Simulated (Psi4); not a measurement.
# CH3InO (In(CO)H3): HF/STO-3G

What is the energy change on altering one bond length of CH3InO (In(CO)H3) at HF/STO-3G? The job is set up through a Python script.

The results are computed with Psi4 1.11.

6 further runs of the same task are left out: 3 that didn't finish, 3 set aside as unsound or not needed.

### Step 1. The system as given

The species is CH3InO (6 atoms), meant as a singlet with charge 0. SMILES: `[H][In]([H])([H])<-[C-]#[O+]`. Geometry: a GFN1-xTB relaxation, a rough one for these elements and not checked as a minimum.

Bond lengths: In1–C2 2.441 Å, C2–O3 1.120 Å, In1–H4 1.701 Å, In1–H5 1.700 Å, In1–H6 1.701 Å. Angles: In1–C2–O3 178.1°, C2–In1–H4 93.1°, C2–In1–H5 94.1°, C2–In1–H6 93.2°, H4–In1–H5 119.8°, H4–In1–H6 119.5°, H5–In1–H6 119.7°.

### Step 2. The response to a field at HF/STO-3G

The input, ch3ino.py:

```python
import psi4

psi4.set_memory(1600000000)
psi4.set_num_threads(1)
psi4.core.set_output_file('output.dat', False)

molecule = psi4.geometry("""
0 1
In    -0.014220    -0.000860    -0.949190
C      0.011440     0.017450     1.491920
O      0.045080    -0.004700     2.611200
H      1.683720     0.000680    -1.058710
H     -0.869060     1.463800    -1.072380
H     -0.856960    -1.476380    -1.022840
symmetry c1
""")

psi4.set_options({
    'basis': 'STO-3G',
    'scf_type': 'pk',
})

result, w = psi4.properties('hf', properties=['dipole_polarizabilities'], molecule=molecule, return_wfn=True)
print('E =', round(result, 9))
```

On the command line:

```bash
python ch3ino.py
```

output.dat:

```text
[...]
  Running in c1 symmetry.
[...]
  Nuclear repulsion =  197.195829729602394
[...]
  Multiplicity = 1
[...]
  Nalpha       = 33
  Nbeta        = 33
[...]
    Number of basis functions: 40
[...]
   @RHF iter   1: -5795.24560356404527   -3.69605e+00   1.91338e-02 DIIS/ADIIS
[...]
   @RHF iter   8: -5795.83332944489030   -4.57567e-09   3.49380e-07 DIIS
[...]
    Orbital Energies [Eh]
    ---------------------
    Doubly Occupied:
       1A   -986.829275     2A   -145.965882     3A   -137.977618
       4A   -137.976315     5A   -137.976311     6A    -27.652156
       7A    -24.671108     8A    -24.667064     9A    -24.667058
      10A    -20.529791    11A    -16.536880    12A    -16.536710
      13A    -16.536702    14A    -16.531815    15A    -16.531810
      16A    -11.205967    17A     -4.188479    18A     -3.009473
      19A     -2.997412    20A     -2.997400    21A     -1.542390
      22A     -0.775972    23A     -0.630408    24A     -0.630400
      25A     -0.591464    26A     -0.514890    27A     -0.508146
      28A     -0.508072    29A     -0.500062    30A     -0.500035
      31A     -0.382694    32A     -0.296522    33A     -0.296277
[...]
  @RHF Final Energy: -5795.83332944489030
   => Energetics <=
    Nuclear Repulsion Energy =            197.1958297296023943
    One-Electron Energy =               -8418.7331803458946524
    Two-Electron Energy =                2425.7040211714024736
    Total Energy =                      -5795.8333294448893867
[...]
 Multipole Moments:
 ------------------------------------------------------------------------------------
     Multipole            Electronic (a.u.)      Nuclear  (a.u.)        Total (a.u.)
 ------------------------------------------------------------------------------------
 L = 1.  Multiply by 2.5417464519 to convert [e a0] to [Debye]
 Dipole X            :         -0.1049661            0.1139191            0.0089530
 Dipole Y            :          0.0073196            0.0046680            0.0119876
 Dipole Z            :         -6.4495425            7.4765868            1.0270443
 Magnitude           :                                                    1.0271533
[...]
```

On the terminal:

```text
E = -5795.833329445
```

It took 1.3 s on 1 thread of Intel Xeon 6975P-C (Granite Rapids), shared host; peak memory 0.19 GiB.

### Step 3. The distorted shape

The input, ch3ino.xyz:

```xyz
6
CH3InO
In     0.071277    -0.147348    -0.936869
C      0.096937    -0.129038     1.504241
O      0.130577    -0.151188     2.623521
H      1.769217    -0.145808    -1.046389
H     -0.869060     1.463800    -1.072380
H     -0.771463    -1.622868    -1.010519
```

The input, ch3ino.py:

```python
import psi4

psi4.set_memory('1600 MB')
psi4.set_num_threads(1)
psi4.core.set_output_file('output.dat', False)

with open('ch3ino.xyz') as f:
    atoms = ''.join(f.readlines()[2:])
mol = psi4.geometry('0 1\n' + atoms + 'symmetry c1')

psi4.set_options({
    'reference': 'rhf',
    'scf_type': 'pk',
})

e = psi4.properties("scf/STO-3G", properties=['dipole_polarizabilities'], molecule=mol)
print(f'scf/STO-3G energy: {e:.10f} Eh')
```

On the command line:

```bash
python ch3ino.py
```

output.dat:

```text
[...]
  Running in c1 symmetry.
[...]
  Nuclear repulsion =  195.735908328355265
[...]
  Multiplicity = 1
[...]
  Nalpha       = 33
  Nbeta        = 33
[...]
    Number of basis functions: 40
[...]
   @RHF iter   1: -5795.21568462371852   -3.74280e+00   1.92916e-02 DIIS/ADIIS
[...]
   @RHF iter   8: -5795.81921152037012   -5.01950e-09   3.32227e-07 DIIS
[...]
    Orbital Energies [Eh]
    ---------------------
    Doubly Occupied:
       1A   -986.819945     2A   -145.956520     3A   -137.968208
       4A   -137.966978     5A   -137.966908     6A    -27.644115
       7A    -24.663109     8A    -24.659116     9A    -24.658985
      10A    -20.530920    11A    -16.528916    12A    -16.528626
      13A    -16.528543    14A    -16.524140    15A    -16.523748
      16A    -11.206871    17A     -4.184868    18A     -3.006319
      19A     -2.994330    20A     -2.993609    21A     -1.543229
      22A     -0.776775    23A     -0.631235    24A     -0.631198
      25A     -0.591823    26A     -0.510388    27A     -0.504961
      28A     -0.496819    29A     -0.496714    30A     -0.494573
      31A     -0.378308    32A     -0.296959    33A     -0.286833
[...]
  @RHF Final Energy: -5795.81921152037012
   => Energetics <=
    Nuclear Repulsion Energy =            195.7359083283552650
    One-Electron Energy =               -8416.1210427635178348
    Two-Electron Energy =                2424.5659229147927363
    Total Energy =                      -5795.8192115203692083
[...]
 Multipole Moments:
 ------------------------------------------------------------------------------------
     Multipole            Electronic (a.u.)      Nuclear  (a.u.)        Total (a.u.)
 ------------------------------------------------------------------------------------
 L = 1.  Multiply by 2.5417464519 to convert [e a0] to [Debye]
 Dipole X            :          0.0196823            0.0260005            0.0456828
 Dipole Y            :         -0.2060773            0.1553050           -0.0507723
 Dipole Z            :         -6.4287733            7.4639168            1.0351435
 Magnitude           :                                                    1.0373942
[...]
```

Standard output:

```text
scf/STO-3G energy: -5795.8192115204 Eh
```

Run time: 1.3 s. Hardware: 1 thread of Intel Xeon 6975P-C (Granite Rapids), shared host; peak memory 0.18 GiB.

### Step 4. What came out

At HF/STO-3G:

| quantity | value |
| --- | --- |
| first shape: total energy | -5795.83333 Eh |
| first shape: dipole moment | 2.61 D |
| first shape: HOMO energy | -8.06 eV |
| first shape: LUMO energy | 6.23 eV |
| first shape: HOMO–LUMO gap | 14.29 eV |
| first shape: mean static polarisability | 18.5 bohr³ |
| distorted shape: total energy | -5795.81921 Eh |
| distorted shape: dipole moment | 2.64 D |
| distorted shape: HOMO energy | -7.81 eV |
| distorted shape: LUMO energy | 6.19 eV |
| distorted shape: HOMO–LUMO gap | 13.99 eV |
| distorted shape: mean static polarisability | 19.3 bohr³ |
| energy change with the In1–H5 bond stretched from 1.700 to 1.870 Å | 0.384 eV |

What this shows: With the In1–H5 bond stretched from 1.700 to 1.870 Å the energy rises by 0.38 eV (8.9 kcal/mol). The first shape isn't relaxed at this level, so the change isn't measured from a minimum. The minimal basis adds a large error of its own. Relativity is left out (first shape) although the molecule holds a heavy atom. Relativity is left out (distorted shape) although the molecule holds a heavy atom.
